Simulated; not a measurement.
# LuSc3F: a trial structure relaxed, part 2 of 2

Where does this trial cell of LuSc3F go when cell and atoms are let free?

DFT PBE, scalar-relativistic, plane waves, PAW. Earlier steps stand in the parts before.

## Step 4: Spin check on a coarse mesh

input.yaml reads:

```yaml
crystal:
  lattice:
    - [2.2418262103, -5.7928715552, 0.0]
    - [2.2418262103, 5.7928715552, 0.0]
    - [0.0, 0.0, 6.182244896]
  atoms:
    - { symbol: Lu, position: [0.0, 0.0, 0.0] }
    - { symbol: Sc, position: [0.0, 0.0, 0.5], spin: 1.0 }
    - { symbol: Sc, position: [0.0, 0.5, 0.0], spin: 1.0 }
    - { symbol: Sc, position: [0.5, 0.0, 0.0], spin: 1.0 }
    - { symbol: F, position: [0.5, 0.5, 0.5] }
basis:
  ecutwfc: 420
kpoints:
  mp_grid: { grid: [4, 4, 4] }
hamiltonian:
  xc: pbe
scf:
  occupations: { method: gaussian, width: 0.1 }
  lower_state_search: "off"
output:
  forces: true
  stress: true
  eigenvalues: true
  populations: true
magnetization:
  spin_polarized: true
```

Run with:

```sh
dft run input.yaml --threads 1 --pin off --max-ram 2560MiB --backend cpu --events-out ev --progress --plain --runs-dir out
```

Output, shortened:

```text
[...]
SCF converged after 27 iterations
Magnetization: 0.3925 μB (32.6962 up, 32.3038 down)
Absolute magnetization: 0.3948 μB (∫|ρ↑−ρ↓|, with the PAW one-centre terms)
Spin contamination: 0.0078 ħ² per cell (⟨S²⟩ above its minimum at these occupations)
Per-site moments (μB) at R_I (Å): [(0.0216522124940562, 1.2750880098000001), (0.03396309531729141, 0.92475331174875), (0.0529330141969695, 0.92475331174875), (0.052933014196969524, 0.92475331174875), (0.002688024676401934, 0.92475331174875)]
Free energy (F): -21943.089144 eV
[...]
E sigma→0 (E₀):  -21943.072377 eV
Entropy (-TS):   -0.033534 eV (-6.707 meV/atom)
Fermi energy:    5.956845 eV
[...]
--- Forces (eV/Å), atoms counted from 1 ---
  atom   1  Lu    -0.00000000     0.00000000     0.00000000
  atom   2  Sc     0.00000000     0.00000000     0.00000000
  atom   3  Sc     0.00000000    -0.00000000     0.00000000
  atom   4  Sc     0.00000000    -0.00000000     0.00000000
  atom   5  F      0.00000000     0.00000000     0.00000000
[...]
--- Stress (GPa, compression-positive) ---
       -0.061117       0.000000       0.000000
        0.000000       0.096896       0.000000
        0.000000       0.000000       0.013865
  P = ⅓ Tr σ = 0.0165 GPa (0.165 kbar)
--- Band table (eV; the first three rows and the last of 42) ---
[...]
--- Löwdin populations: 5 sites ---
  site symbol       q [e]    m [muB]
     0     Lu     25.1387     0.0672
     1     Sc     10.3298     0.0728
     2     Sc     10.8476     0.1187
     3     Sc     10.8476     0.1187
     4      F      7.5337     0.0018
  spilling = 0.004656 (of n_electrons = 65.000000)
```

It took 1.8 min on 1 thread of Intel Xeon at 2.50GHz (Skylake/Cascade Lake), shared host; peak memory 0.61 GiB.

Per atom:

```
atom  moment in the atom's sphere (μB)  Löwdin electrons
 Lu1                              0.02             25.14
 Sc2                              0.03             10.33
 Sc3                              0.05             10.85
 Sc4                              0.05             10.85
  F5                              0.00              7.53
```

The Löwdin counts miss 0.30 of the 65 electrons, which the atomic orbitals do not span, so they are no charges.

The same cell is solved with trial moments on Sc. The largest site moment that stays is 0.05 μB and the cell's total 0.39 μB. The workflow keeps spin only above 0.25 μB on a site, so the next run goes without spin, although a moment survived, so a magnetic state may lie a little lower.

## Step 5: Final relaxation

The end of the coarse run is made exact in the group found at a tolerance of 0.06 Å and reduced to its primitive cell.

input.yaml reads:

```yaml
crystal:
  lattice:
    - [2.2418262103, -5.7928715552, 0.0]
    - [2.2418262103, 5.7928715552, 0.0]
    - [0.0, 0.0, 6.182244896]
  atoms:
    - { symbol: Lu, position: [0.0, 0.0, 0.0] }
    - { symbol: Sc, position: [0.0, 0.0, 0.5] }
    - { symbol: Sc, position: [0.0, 0.5, 0.0] }
    - { symbol: Sc, position: [0.5, 0.0, 0.0] }
    - { symbol: F, position: [0.5, 0.5, 0.5] }
basis:
  ecutwfc: 420
kpoints:
  mp_grid: { grid: [10, 10, 6] }
hamiltonian:
  xc: pbe
scf:
  occupations: { method: gaussian, width: 0.1 }
output:
  forces: true
  stress: true
  eigenvalues: true
relax:
  adjacent_minimum: "off"
  f_tol: 0.01
  max_steps: 80
  cell: { stress_tol: 0.05 }
```

Run with:

```sh
dft run input.yaml --threads 1 --pin off --max-ram 2560MiB --backend cpu --events-out ev --progress --plain --runs-dir out
```

Output, shortened:

```text
Warning: RAYON_NUM_THREADS=1 ignored (pool sized by the plan → 1); use --threads N
[...]
[... 5 set-up lines as earlier in the session ...]
[...]
Crystal: 5 atoms, lattice volume = 160.573 Å³
Basis set: ecut = 420 eV, 3153 PW (Γ), exchange–correlation on 90×90×90 points (8 copies of the dense FFT grid, shifted against one another)
Bands: 39, of which v1, the nominal top of the filled ones, is band 33 counted from 1 (32 counted from 0)
[... 1 set-up line as earlier in the session ...]
Space group: Cmmm (ITA 65), of the structure as read, at distance tolerance 5.4e-5 Å
k-points: 124 of 600
[...]
--- Stress (GPa, compression-positive) ---
        0.040087       0.000000       0.000000
        0.000000       0.046791       0.000000
        0.000000       0.000000      -0.011375
  P = ⅓ Tr σ = 0.0252 GPa (0.252 kbar)
--- Band table (eV; the first three rows and the last of 124) ---
[...]
--- Relaxed structure (3 steps of the walk, 3 accepted, 1 SCFs on fresh bases) ---
  F+E_penalty+E_count = -21943.08263220 eV   max|allowed force component| = 4.670e-29 eV/Å   (the final SCF, on the basis selected at the relaxed cell)
  cell:  # Å, volume = 161.8636 Å³
    - [2.2677954359818475, -5.7870180429888185, 0.0]
    - [2.2677954359818475, 5.7870180429888185, 0.0]
    - [0.0, 0.0, 6.1668098522697905]
  atoms:
    - { symbol: Lu, position: [-1.0000341755252545e-35, -1.0000341755252545e-35, 0.0] }
    - { symbol: Sc, position: [-7.986850126678208e-36, -7.986850126678208e-36, 0.49999999999999994] }
    - { symbol: Sc, position: [0.0, 0.49999999999999994, 0.0] }
    - { symbol: Sc, position: [0.49999999999999994, 0.0, 0.0] }
    - { symbol: F, position: [0.49999999999999994, 0.49999999999999994, 0.49999999999999994] }
```

It took 7 min on 1 thread of Intel Xeon at 2.50GHz (Skylake/Cascade Lake), shared host; peak memory 0.87 GiB.

Step by step:

```
step  E - E(step 1) (eV/cell)  largest force component (eV/Å)  pressure (GPa)  volume (Å³)
   1                   0.0000                          0.0000            0.25       160.57
   2                  -0.0018                          0.0000            0.18       160.94
   3                  -0.0039                          0.0000            0.02       161.86
   4                  -0.0047                          0.0000            0.03       161.86
```

Step 1 is the start. Step 4 repeats the geometry before it on a plane-wave basis chosen anew for that cell, so its energy need not be comparable with the rows above.

Lengths and angles in the start's conventional setting:

|  | before | after | change |
| --- | --- | --- | --- |
| a (Å) | 4.484 | 4.536 | +1.2 % |
| b (Å) | 11.586 | 11.574 | -0.1 % |
| c (Å) | 6.182 | 6.167 | -0.2 % |
| volume (Å³/atom) | 32.11 | 32.37 | +0.8 % |
| shortest distance (Å) | 2.242 | 2.268 | +1.2 % |
| space group (0.01 Å) | Cmmm | Cmmm | same |

Forces and stress were held to the start's 8 operations: a distortion of lower symmetry was not tested.

## Step 6: Outcome

This closing draws on all 2 parts. Changes of volume or cell count from the first structure of part 1.

| quantity | value |
| --- | --- |
| symmetry at the end (tolerance 0.05 Å) | space group Cmmm (No. 65) |
| conventional cell | a = 4.536 Å, b = 11.574 Å, c = 6.167 Å, α = 90.00°, β = 90.00°, γ = 90.00° |
| volume | 32.37 Å³/atom |
| energy over the elements (uncorrected; H, N, O, F and Cl as molecules) | +0.48 eV/atom |
| gap on the mesh | none (metal) |

What this shows: The space group Cmmm (No. 65) is kept, and the volume per atom grows by 121.0 % from the first guess. With a positive formation energy it can't be a ground state. No finished test with a distortion of lower symmetry is shown, so the end may be a saddle point. Spin-orbit coupling is left out for Lu. Some metallic runs here have no spin polarisation while others do; where cell and settings agree, the difference is what magnetism gains. Other magnetic orders were not searched.
